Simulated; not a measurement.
# Al2Os: energies, forces and stress near the listed structure

Aim: see how energy, forces, stress and gap of Al2Os answer to random distortions, further strains and shifts, distortions that keep the symmetry. Nothing is relaxed unless a step says so.

Program: an electronic-structure code. Level of theory: DFT PBE, scalar-relativistic, plane waves, PAW. These are calculated values, not measurements.

### Step 1. The starting structure

It takes space group I4/mmm (No. 139, tetragonal). The conventional cell has a = 3.155 Å, b = 3.155 Å, c = 8.303 Å, α = 90.00°, β = 90.00°, γ = 90.00°. Al (site symmetry 4mm) is surrounded by 5 Os at 2.60 to 2.81 Å and 5 Al at 2.67 to 2.68 Å. Os (site symmetry 4/mmm) is surrounded by 10 Al at 2.60 to 2.81 Å.

Coordinates:

```
CELL_PARAMETERS angstrom
-1.57766 1.57766 4.15127
1.57766 -1.57766 4.15127
1.57766 1.57766 -4.15127
ATOMIC_POSITIONS crystal
Al 0.33867 0.33867 0.00000
Al 0.66133 0.66133 0.00000
Os 0.00000 0.00000 0.00000
```

The structure comes from the Materials Project (structure only).

### Step 2. Random moves and strain, cell strained

The change: strain xx, yy, zz, yz, xz, xy = +3.1, +5.0, +3.9, +1.0, +0.7, +0.2 %; atoms moved by 0.03 Å root mean square, at most 0.04 Å.

Input file input.yaml:

```yaml
crystal:
  lattice:
    - [-1.5924878033, 1.6945012543, 4.3167219741]
    - [1.6534284489, -1.6118079532, 4.3084550178]
    - [1.5983882644, 1.6177084143, -4.285294919]
  atoms:
    - { symbol: Al, position: [0.3269902215, 0.3323462435, -0.0166195146] }
    - { symbol: Al, position: [0.6657570698, 0.6648062967, 0.0102049651] }
    - { symbol: Os, position: [0.007248335, 0.0028462553, 0.0064113802] }
basis:
  ecutwfc: 420
kpoints:
  mp_grid: { grid: [16, 16, 16] }
hamiltonian:
  xc: pbe
scf:
  occupations: { method: gaussian, width: 0.05 }
output:
  forces: true
  stress: true
  eigenvalues: true
  populations: true
```

### Step 3. A distortion that keeps the symmetry

Input file input.yaml:

```yaml
crystal:
  lattice:
    - [-1.5092559242, 1.5092559242, 4.2203472735]
    - [1.5092559242, -1.5092559242, 4.2203472735]
    - [1.5092559242, 1.5092559242, -4.2203472735]
  atoms:
    - { symbol: Al, position: [0.3475190085, 0.3475190085, 0.0] }
    - { symbol: Al, position: [0.6524809915, 0.6524809915, 0.0] }
    - { symbol: Os, position: [0.0, 0.0, 0.0] }
basis:
  ecutwfc: 420
kpoints:
  mp_grid: { grid: [16, 16, 16] }
hamiltonian:
  xc: pbe
scf:
  occupations: { method: gaussian, width: 0.05 }
output:
  forces: true
  stress: true
  eigenvalues: true
```

### Step 4. A distortion that keeps the symmetry

Input file input.yaml:

```yaml
crystal:
  lattice:
    - [-1.5779947189, 1.5779947189, 4.0898728531]
    - [1.5779947189, -1.5779947189, 4.0898728531]
    - [1.5779947189, 1.5779947189, -4.0898728531]
  atoms:
    - { symbol: Al, position: [0.3239166925, 0.3239166925, 0.0] }
    - { symbol: Al, position: [0.6760833075, 0.6760833075, 0.0] }
    - { symbol: Os, position: [0.0, 0.0, 0.0] }
basis:
  ecutwfc: 420
kpoints:
  mp_grid: { grid: [16, 16, 16] }
hamiltonian:
  xc: pbe
scf:
  occupations: { method: gaussian, width: 0.05 }
output:
  forces: true
  stress: true
  eigenvalues: true
```

Q: Predict the outcome of this session. Wanted: for each run, case; energy; pressure; largest force.

As calculated:

```
step                                    case  energy (meV/atom)  pressure (GPa)  largest force (eV/Å)  gap on the mesh (eV)
   2  random moves and strain, cell strained               +0.0           -14.4                  0.38                  0.21
   3    a distortion that keeps the symmetry              +72.6            26.4                  1.77                  0.31
   4    a distortion that keeps the symmetry              +17.5             7.1                  2.24                  0.41
```

Energies are counted from step 2, with the smearing taken to zero. 

In words: Among the distorted cells of the listed formula and level the largest force, 2.24 eV/Å, comes in step 4, shared by 2 atoms. Among the distorted cells of the listed formula and level the gap runs from 0.21 eV to 0.41 eV. These runs have no spin-orbit coupling; with Os it would split and shift bands.

These are semilocal Kohn-Sham gaps, which aren't the measured quantity. Such gaps usually fall short of the measured ones.

Cost: 3 timed runs behind this (PBE single point; inputs of 3 atoms) needed 10 s to 3 min of wall time each, on one thread (processor not recorded). The program was a development build.
